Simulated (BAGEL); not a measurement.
**CH6OSSi (SMILES OC[SiH2]S): HF/STO-3G (density fitting with qzvpp-jkfit)**

Aim: the vertical ionisation energy of CH6OSSi at HF/STO-3G (density fitting with qzvpp-jkfit), from 2 runs. 

The results are computed with BAGEL 1.2.2.

### Step 1. The molecule

CH6OSSi: 10 atoms, total charge 0, spin state singlet. As SMILES, `OC[SiH2]S`. Geometry: relaxed at PBE0-D4/def2-TZVP.

Bond lengths: O1–C2 1.420 Å, C2–Si3 1.886 Å, Si3–S4 2.134 Å, O1–H5 0.960 Å, C2–H6 1.098 Å, C2–H7 1.100 Å, Si3–H8 1.486 Å, Si3–H9 1.486 Å, S4–H10 1.346 Å. Some angles: O1–C2–Si3 107.3°, C2–Si3–S4 109.7°, O1–C2–H6 111.9°, O1–C2–H7 111.8°, Si3–C2–H6 109.0°, Si3–C2–H7 109.2°, C2–O1–H5 109.0°, C2–Si3–H8 109.2°, C2–Si3–H9 110.1°, S4–Si3–H8 111.8°.

### Step 2. The energy at HF/STO-3G (density fitting with qzvpp-jkfit)

calc.json reads:

```json
{ "bagel" : [

{
  "title" : "molecule",
  "basis" : "sto-3g",
  "df_basis" : "qzvpp-jkfit",
  "angstrom" : true,
  "geometry" : [
    { "atom" : "O", "xyz" : [   -0.745800,    0.787500,   -1.172200 ] },
    { "atom" : "C", "xyz" : [   -0.581100,    0.721600,    0.236300 ] },
    { "atom" : "Si", "xyz" : [    0.294800,   -0.903400,    0.621600 ] },
    { "atom" : "S", "xyz" : [    2.163700,   -0.972300,   -0.405600 ] },
    { "atom" : "H", "xyz" : [   -1.147600,    1.628600,   -1.401600 ] },
    { "atom" : "H", "xyz" : [    0.025700,    1.554000,    0.617100 ] },
    { "atom" : "H", "xyz" : [   -1.547200,    0.746100,    0.761500 ] },
    { "atom" : "H", "xyz" : [   -0.586600,   -2.037100,    0.241000 ] },
    { "atom" : "H", "xyz" : [    0.608400,   -0.982100,    2.071500 ] },
    { "atom" : "H", "xyz" : [    1.598700,   -0.594200,   -1.566800 ] }
  ]
},
{
  "title" : "hf"
},
{
  "title" : "print",
  "file" : "orbitals.molden",
  "orbitals" : true
}

]}
```

On the command line:

```
BAGEL_NUM_THREADS=1 BAGEL calc.json > calc.out
```

Output:

```text
* using 1 threads per process

  ===============================================================
  ===============================================================

  *** Geometry ***

  { "atom" : "O", "xyz" : [     -1.409358,      1.488159,     -2.215137 ] },
  { "atom" : "C", "xyz" : [     -1.098120,      1.363626,      0.446542 ] },
  { "atom" : "Si", "xyz" : [      0.557091,     -1.707179,      1.174654 ] },
  { "atom" : "S", "xyz" : [      4.088800,     -1.837381,     -0.766473 ] },
  { "atom" : "H", "xyz" : [     -2.168650,      3.077608,     -2.648640 ] },
  { "atom" : "H", "xyz" : [      0.048566,      2.936634,      1.166150 ] },
  { "atom" : "H", "xyz" : [     -2.923784,      1.409925,      1.439026 ] },
  { "atom" : "H", "xyz" : [     -1.108513,     -3.849561,      0.455424 ] },
  { "atom" : "H", "xyz" : [      1.149709,     -1.855900,      3.914568 ] },
  { "atom" : "H", "xyz" : [      3.021105,     -1.122875,     -2.960823 ] },

  Number of auxiliary basis functions:      516

  Since a DF basis is specified, we compute 2- and 3-index integrals:
    o Being stored without compression. Storage requirement is 0.005 GB

  Number of basis functions:       34
  Number of electrons      :       50

    * METHOD: MOLECULE                             0.21

  *** RHF ***

  === Nuclear Repulsion ===
   219.1096734076

      * DIIS with orbital gradients will be used.

  === RHF iteration (sto-3g) ===
      0       -793.44912829          0.01338959           0.03
      1       -793.52323730          0.00313755           0.03
      2       -793.52699447          0.00064246           0.03
      3       -793.52725029          0.00010888           0.03
      4       -793.52725750          0.00001637           0.03
      5       -793.52725771          0.00000318           0.03
      6       -793.52725772          0.00000043           0.03
      7       -793.52725772          0.00000010           0.03
      8       -793.52725772          0.00000003           0.03
      9       -793.52725772          0.00000001           0.03
    * SCF iteration converged.

    * Permanent dipole moment:
           (    0.593011,    -0.489576,    -0.267560) a.u.

    * METHOD: HF                                   0.37

    * METHOD: PRINT                                0.00

  ===============================================================
```

It took 0.71 s on 1 thread of Arm Neoverse V1, shared host.

### Step 3. The doublet cation, same level

job.json reads:

```json
{ "bagel": [

{
  "title": "molecule",
  "basis": "sto-3g",
  "df_basis": "qzvpp-jkfit",
  "angstrom": true,
  "geometry": [
    { "atom": "O", "xyz": [   -0.745800,    0.787500,   -1.172200 ] },
    { "atom": "C", "xyz": [   -0.581100,    0.721600,    0.236300 ] },
    { "atom": "Si", "xyz": [    0.294800,   -0.903400,    0.621600 ] },
    { "atom": "S", "xyz": [    2.163700,   -0.972300,   -0.405600 ] },
    { "atom": "H", "xyz": [   -1.147600,    1.628600,   -1.401600 ] },
    { "atom": "H", "xyz": [    0.025700,    1.554000,    0.617100 ] },
    { "atom": "H", "xyz": [   -1.547200,    0.746100,    0.761500 ] },
    { "atom": "H", "xyz": [   -0.586600,   -2.037100,    0.241000 ] },
    { "atom": "H", "xyz": [    0.608400,   -0.982100,    2.071500 ] },
    { "atom": "H", "xyz": [    1.598700,   -0.594200,   -1.566800 ] }
  ]
},
{ "title": "uhf", "charge": 1, "nopen": 1 },
{ "title": "print", "file": "orbitals.molden", "orbitals": true }

]}
```

On the command line:

```
BAGEL_NUM_THREADS=1 BAGEL job.json > job.out
```

Output:

```text
* using 1 threads per process

  ===============================================================
  ===============================================================

  *** Geometry ***

  { "atom" : "O", "xyz" : [     -1.409358,      1.488159,     -2.215137 ] },
  { "atom" : "C", "xyz" : [     -1.098120,      1.363626,      0.446542 ] },
  { "atom" : "Si", "xyz" : [      0.557091,     -1.707179,      1.174654 ] },
  { "atom" : "S", "xyz" : [      4.088800,     -1.837381,     -0.766473 ] },
  { "atom" : "H", "xyz" : [     -2.168650,      3.077608,     -2.648640 ] },
  { "atom" : "H", "xyz" : [      0.048566,      2.936634,      1.166150 ] },
  { "atom" : "H", "xyz" : [     -2.923784,      1.409925,      1.439026 ] },
  { "atom" : "H", "xyz" : [     -1.108513,     -3.849561,      0.455424 ] },
  { "atom" : "H", "xyz" : [      1.149709,     -1.855900,      3.914568 ] },
  { "atom" : "H", "xyz" : [      3.021105,     -1.122875,     -2.960823 ] },

  Number of auxiliary basis functions:      516

  Since a DF basis is specified, we compute 2- and 3-index integrals:
    o Being stored without compression. Storage requirement is 0.005 GB

  Number of basis functions:       34
  Number of electrons      :       50

    * METHOD: MOLECULE                             0.21

  *** Open-shell HF ***

  === Nuclear Repulsion ===
   219.1096734076

      * DIIS with orbital gradients will be used.

  === UHF iteration (sto-3g) ===
      0       -793.22710248          0.02678151           0.05
      1       -793.30701628          0.00841232           0.05
      2       -793.31745543          0.00283306           0.05
      3       -793.31937463          0.00122492           0.05
      4       -793.32019276          0.00030422           0.05
      5       -793.32028396          0.00019126           0.05
      6       -793.32032986          0.00013453           0.05
      7       -793.32036297          0.00005689           0.05
      8       -793.32036711          0.00001243           0.05
      9       -793.32036824          0.00000532           0.05
     10       -793.32036877          0.00000229           0.05
     11       -793.32036893          0.00000098           0.05
     12       -793.32036896          0.00000041           0.05
     13       -793.32036897          0.00000018           0.05
     14       -793.32036897          0.00000009           0.05
     15       -793.32036897          0.00000005           0.05
     16       -793.32036897          0.00000003           0.05
     17       -793.32036897          0.00000002           0.05
     18       -793.32036897          0.00000001           0.05
    * SCF iteration converged.

    * S^2 (UHF) is 0.7569

    * Permanent dipole moment:
           (   -0.977931,     0.352619,     0.052268) a.u.

    * METHOD: UHF                                  1.05

    * METHOD: PRINT                                0.00

  ===============================================================
```

Run time: 1.4 s. Hardware: 1 thread of Arm Neoverse V1, shared host.

### Step 4. Results

Level: HF/STO-3G (density fitting with qzvpp-jkfit).

| quantity | value |
| --- | --- |
| singlet CH6OSSi: total energy | -793.52726 Eh |
| singlet CH6OSSi: dipole moment | 2.07 D |
| singlet CH6OSSi: HOMO energy | -6.96 eV |
| singlet CH6OSSi: LUMO energy | 10.92 eV |
| singlet CH6OSSi: HOMO–LUMO gap | 17.88 eV |
| doublet cation: total energy | -793.32037 Eh |
| doublet cation: ⟨S²⟩ | 0.757 |
| vertical ionisation energy (to the doublet cation) | 5.630 eV |

In words: The vertical ionisation energy comes to 5.63 eV (130 kcal/mol). −ε(HOMO) before ionisation, 6.96 eV, is 1.33 eV above this ionisation energy.
